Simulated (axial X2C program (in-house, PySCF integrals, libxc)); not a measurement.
# RfCl in the non-relativistic limit (speed of light times 100): from the state search to constants

What are the state, bond length, wavenumber and bond energy of RfCl?

The runs use an in-house X2C program for linear molecules on PySCF integrals; all-electron X2C, Rf dyall-v2z, Cl dyall-v2z.

All values are calculated.

### Step 1. The job

Input file task.json:

```json
{
 "zs": [
  104,
  17
 ],
 "q": 0,
 "bas": [
  "dyall-v2z",
  "dyall-v2z"
 ],
 "levels": [
  "PBE0",
  "HF",
  "LDA",
  "PBE"
 ],
 "cc": false,
 "r0": 2.56,
 "npts": 10,
 "nst": 2,
 "ntry": 6,
 "opt": {
  "cfac": 100
 }
}
```

Keys: zs atomic numbers; q charge; bas basis sets; levels methods (HF also brings MP2); cc coupled cluster on or off; r0 starting distance in Å; npts points asked for on the curve; nst determinants followed; ntry starts of the search; cfac factor on the speed of light (100 gives the non-relativistic limit).

The run is started by

```bash
$ python so2c.py task.json out
```

The Hamiltonian is the X2C one with the speed of light multiplied by 100, which is the non-relativistic limit. Basis: Rf dyall-v2z contracted to [11s10p9d7f], Cl dyall-v2z contracted to [6s6p1d]; Gaussian nuclei, density fitting. Masses: Rf 267.000 u, Cl 34.969 u.

Notation: σ, π±, δ± give the projection m of an orbital's angular momentum (0, ±1, ±2), α and β its spin, Λ and M_S the sums; ω is the projection of a spinor's total angular momentum and Ω the sum. Logs are in hartree.

The results follow Hamiltonian by Hamiltonian and level by level.

### Step 2. Search for the lowest determinant

PBE0 moves the distance from 2.560 Å to 2.438 Å and compares determinants there.

Spin-free determinants:

```
ΔE (eV)             state                          open shells
   0.00  M_S = 3/2, Λ = 0   beyond closed shells: σα, δ+α, δ-α
   0.31  M_S = 3/2, Λ = 3   beyond closed shells: σα, π+α, δ+α
   0.40  M_S = 3/2, Λ = 1   beyond closed shells: σα, π-α, δ+α
   0.52  M_S = 3/2, Λ = 1  beyond closed shells: π+α, δ+α, δ-α
   0.74  M_S = 3/2, Λ = 2  beyond closed shells: π+α, π-α, δ+α
   0.96  M_S = 1/2, Λ = 0   beyond closed shells: σβ, δ+α, δ-α
   1.07  M_S = 1/2, Λ = 2            beyond closed shells: δ+α
```

### Step 3. PBE0, non-rel.

State followed: M_S = 3/2, Λ = 0 (beyond closed shells: σα, δ+α, δ-α). The scan is laid around 2.438 Å, a first estimate of the minimum, and this SCF restarts from the orbitals of the search.

Output at 2.438 Å:

```text
spin-free X2C-1e  PBE0
basis functions 164  fitting functions 1101  grid points 5081
iter        total energy     max residual
   1     -34800.449358665     3.38e-05
   2     -34800.449358684     2.11e-05
   3     -34800.449358689     1.60e-05
converged
one-electron -48570.23130268  Coulomb 13948.01326098  exact exchange -138.97502175  xc functional -423.00744737  nuclear repulsion 383.75115214
```

Along the bond, energies from the lowest point:

| R (Å) | E (eV) | μ (D) | HOMO (eV) | LUMO (eV) | iterations |
| --- | --- | --- | --- | --- | --- |
| 2.121 | 0.9598 | -2.80 | -4.28 | -1.70 | 12 |
| 2.219 | 0.3880 | -3.40 | -4.37 | -1.88 | 11 |
| 2.292 | 0.1495 | -3.87 | -4.44 | -2.00 | 11 |
| 2.365 | 0.0303 | -4.35 | -4.51 | -2.11 | 11 |
| 2.438 | 0.0000 | -4.85 | -4.58 | -2.21 | 3 |
| 2.523 | 0.0462 | -5.43 | -4.67 | -2.32 | 11 |
| 2.609 | 0.1537 | -6.03 | -4.75 | -2.41 | 11 |
| 2.718 | 0.3492 | -6.79 | -4.86 | -2.50 | 11 |
| 2.853 | 0.6364 | -7.69 | -4.99 | -2.59 | 12 |
| 3.047 | 1.0844 | -8.90 | -5.17 | -2.78 | 12 |

Dipoles are positive if Cl is the positive end.

Outer orbitals at the reference distance:

| symmetry | occupied | ε (eV) | atomic character |
| --- | --- | --- | --- |
| π+β | yes | -31.02 | 97% Rf f, 3% Rf p |
| π-β | yes | -31.02 | 97% Rf f, 3% Rf p |
| δ+α | yes | -31.01 | 100% Rf f |
| δ-α | yes | -31.01 | 100% Rf f |
| σα | yes | -30.96 | 68% Rf f, 31% Rf p |
| π+α | yes | -30.91 | 79% Rf p, 21% Rf f |
| π-α | yes | -30.91 | 79% Rf p, 21% Rf f |
| δ+β | yes | -30.86 | 100% Rf f |
| δ-β | yes | -30.86 | 100% Rf f |
| φ+α | yes | -30.77 | 100% Rf f |
| φ-α | yes | -30.77 | 100% Rf f |
| σβ | yes | -30.51 | 68% Rf p, 31% Rf f |
| φ+β | yes | -30.48 | 100% Rf f |
| φ-β | yes | -30.48 | 100% Rf f |
| π+β | yes | -29.15 | 97% Rf p, 3% Rf f |
| π-β | yes | -29.15 | 97% Rf p, 3% Rf f |
| σβ | yes | -21.58 | 78% Cl s, 7% Rf d, 7% Rf p |
| σα | yes | -21.51 | 78% Cl s, 8% Rf d, 7% Rf p |
| σα | yes | -9.59 | 78% Cl p, 15% Rf d, 2% Rf p |
| σβ | yes | -9.51 | 81% Cl p, 11% Rf d, 3% Rf s |
| π-β | yes | -8.84 | 85% Cl p, 8% Rf d, 5% Rf f |
| π+β | yes | -8.84 | 85% Cl p, 8% Rf d, 5% Rf f |
| π-α | yes | -8.82 | 83% Cl p, 11% Rf d, 4% Rf f |
| π+α | yes | -8.82 | 83% Cl p, 11% Rf d, 4% Rf f |
| δ-α | yes | -4.69 | 100% Rf d |
| δ+α | yes | -4.69 | 100% Rf d |
| σα | yes | -4.58 | 62% Rf s, 35% Rf d, 2% Cl p |
| π+α | no | -2.21 | 82% Rf d, 11% Rf p, 5% Cl p |
| π-α | no | -2.21 | 82% Rf d, 11% Rf p, 5% Cl p |
| σα | no | -1.81 | 41% Rf p, 33% Rf d, 19% Rf s |
| σβ | no | -1.43 | 78% Rf s, 20% Rf p |

PBE0 fields in the half plane through the axis: z from -2.4 to 4.8 Å across, distance from the axis 0.15 to 2.25 Å upwards; Rf lies at z = 0 and Cl at z = 2.438 Å; the ELF is damped to zero where the density is low.

log10 density (e/bohr³). Ten even steps from '0' (-5.68 ) to '9' (2.16 ):
```
2223333343333333332221100
2233344444443333333332210
2233344444444444444333211
2233445555544445554443321
2233455565554555555544322
2234456666655556665544332
2234566787665566666554332
2234567898765667876654432
```

ELF. Ten even steps from '0' (0.00 ) to '9' (0.88 ):
```
0012456776421000000000000
0012356776421111221100000
0001245776311134554310000
0000024565211367877532000
0000014676301589999753100
0000035666511799999974200
0001465454542894129986310
0003784787452882866996310
```

Re = 2.431 Å, ωe = 332 cm⁻¹, ωexe = 1.04 cm⁻¹, Be = 0.09222 cm⁻¹, De = 4.78 eV, μ = -4.80 D.

### Step 4. HF, non-rel.

The SCF at the reference distance of 2.438 Å:

```text
spin-free X2C-1e  HF
basis functions 164  fitting functions 1101  grid points 5081
iter        total energy     max residual
   1     -34794.366976569     6.29e-01
   2     -34794.404173333     1.17e-02
   3     -34794.405310492     1.64e-02
   4     -34794.405468935     2.45e-03
   5     -34794.405500238     1.98e-03
   6     -34794.405514835     1.33e-03
   7     -34794.405527342     5.12e-04
   8     -34794.405536191     6.57e-04
   9     -34794.405538159     3.34e-04
  10     -34794.405538531     3.07e-05
  11     -34794.405538575     2.71e-05
  12     -34794.405538581     1.38e-05
  13     -34794.405538581     2.09e-06
converged
one-electron -48571.04072038  Coulomb 13949.00130505  exact exchange -556.11727539  xc functional 0.00000000  nuclear repulsion 383.75115214
```

Re = 2.540 Å, ωe = 277.7 cm⁻¹, ωexe = 0.99 cm⁻¹, Be = 0.08453 cm⁻¹, De = 3.30 eV, μ = -7.08 D.

### Step 5. LDA, non-rel.

The SCF at the reference distance of 2.438 Å:

```text
spin-free X2C-1e  LDA
basis functions 164  fitting functions 1101  grid points 5081
iter        total energy     max residual
   1     -34787.122553705     2.52e+00
   2     -34787.136108965     1.82e-02
   3     -34787.139727777     2.58e-01
   4     -34787.140118481     2.23e-02
   5     -34787.140522229     1.01e-01
   6     -34787.140613320     2.72e-02
   7     -34787.140620842     5.21e-03
   8     -34787.140623433     8.29e-03
   9     -34787.140624359     7.62e-04
  10     -34787.140624511     4.87e-04
  11     -34787.140624517     3.25e-05
  12     -34787.140624518     2.65e-05
  13     -34787.140624518     5.55e-06
converged
one-electron -48567.05200695  Coulomb 13944.64944792  exact exchange 0.00000000  xc functional -548.48921763  nuclear repulsion 383.75115214
```

Re = 2.376 Å, ωe = 362 cm⁻¹, ωexe = 1.04 cm⁻¹, Be = 0.09654 cm⁻¹, De = 5.54 eV, μ = -3.52 D.

### Step 6. PBE, non-rel.

The SCF at the reference distance of 2.438 Å:

```text
spin-free X2C-1e  PBE
basis functions 164  fitting functions 1101  grid points 5081
iter        total energy     max residual
   1     -34799.996726466     2.15e-01
   2     -34800.000668339     9.07e-03
   3     -34800.001733069     2.06e-02
   4     -34800.001857509     5.11e-03
   5     -34800.002007898     8.84e-03
   6     -34800.002044688     2.43e-03
   7     -34800.002047703     2.69e-04
   8     -34800.002048082     4.57e-04
   9     -34800.002048338     8.61e-05
  10     -34800.002048356     3.19e-05
  11     -34800.002048357     3.85e-06
converged
one-electron -48568.20578211  Coulomb 13945.90712671  exact exchange 0.00000000  xc functional -561.45454509  nuclear repulsion 383.75115214
```

Re = 2.427 Å, ωe = 336 cm⁻¹, ωexe = 0.998 cm⁻¹, Be = 0.0926 cm⁻¹, De = 5.02 eV, μ = -3.98 D.

### Step 7. MP2, non-rel.

Correlated methods: 19 electrons correlated (frozen shells, counted by type: Rf 5 s, 4 p, 3 d, 2 f; Cl 2 s, 1 p), 181 virtual spinors in MP2.

MP2: Re = 2.425 Å, ωe = 349 cm⁻¹, Be = 0.09269 cm⁻¹, De = 4.51 eV.

### Step 8. A higher determinant, non-rel.

State: M_S = 3/2, Λ = 3 (beyond closed shells: σα, π+α, δ+α).

Output at the reference distance:

```text
spin-free X2C-1e  PBE0
basis functions 164  fitting functions 1101  grid points 5081
iter        total energy     max residual
   1     -34800.438047536     4.27e-05
   2     -34800.438047575     2.95e-05
   3     -34800.438047596     9.36e-06
   4     -34800.438047597     5.55e-06
converged
one-electron -48569.08844461  Coulomb 13946.85722724  exact exchange -138.97119187  xc functional -422.98679049  nuclear repulsion 383.75115214
```

| R (Å) | E above the lowest PBE0 point (eV) |
| --- | --- |
| 2.121 | 1.502 |
| 2.219 | 0.840 |
| 2.292 | 0.545 |
| 2.365 | 0.378 |
| 2.438 | 0.308 |
| 2.523 | 0.317 |
| 2.609 | 0.395 |
| 2.718 | 0.565 |
| 2.853 | 0.834 |

Re = 2.471 Å, ωe = 323 cm⁻¹, ωexe = 0.935 cm⁻¹, Be = 0.08932 cm⁻¹, μ = -4.17 D. Te = 0.30 eV.

### Step 9. The non-rel. curves together

Energy (eV) of the followed determinant, non-rel., from each level's lowest point:

| R (Å) | PBE0 | HF | MP2 | LDA | PBE |
| --- | --- | --- | --- | --- | --- |
| 2.121 | 0.960 | 1.486 | 0.982 | 0.709 | 0.941 |
| 2.219 | 0.388 | 0.745 | 0.393 | 0.233 | 0.375 |
| 2.292 | 0.150 | 0.394 | 0.148 | 0.059 | 0.141 |
| 2.365 | 0.030 | 0.174 | 0.026 | 0.000 | 0.026 |
| 2.438 | 0.000 | 0.052 | 0.000 | 0.025 | 0.000 |
| 2.523 | 0.046 | 0.000 | 0.057 | 0.130 | 0.052 |
| 2.609 | 0.154 | 0.018 | 0.181 | 0.292 | 0.165 |
| 2.718 | 0.349 | 0.108 | 0.399 | 0.551 | 0.369 |
| 2.853 | 0.636 | 0.282 | 0.710 | 0.908 | 0.668 |
| 3.047 | 1.084 | 0.597 | 1.183 | 1.442 | 1.134 |

Time for the job: 1.9 min (1 thread of Arm Neoverse N1, shared host); peak memory 0.34 GiB.

### Step 10. Results

Lowest determinant that the search found at its distance, non-rel.: M_S = 3/2, Λ = 0 (beyond closed shells: σα, δ+α, δ-α).

```csv
Hamiltonian,level,Re (Å),ωe (cm⁻¹),De (eV),μ (D)
non-rel.,PBE0,2.431,332,4.78,-4.80
non-rel.,HF,2.540,277.7,3.30,-7.08
non-rel.,MP2,2.425,349,4.51,n/a
non-rel.,LDA,2.376,362,5.54,-3.52
non-rel.,PBE,2.427,336,5.02,-3.98
```

Dipoles are positive if Cl is the positive end.

Time per point (s) on 1 thread of Arm Neoverse N1, shared host (non-rel. runs); the times are rough: PBE0 0.95, HF 0.69, MP2 0.88, LDA 0.4, PBE 0.5.

Bond lengths run from 2.376 Å (non-rel. LDA) to 2.540 Å (non-rel. HF).

De refers to Rf + Cl, each in the lowest determinant found, which need not be this curve's own limit. The state is a single determinant with fixed occupations, the lowest that a limited PBE0 search found. Dissociation energies refer to the lowest single-determinant-based atoms at the same level and basis. With several unpaired electrons one determinant need not be a pure state. At some level an empty orbital lies below a filled one. These are model numbers, with the speed of light changed.
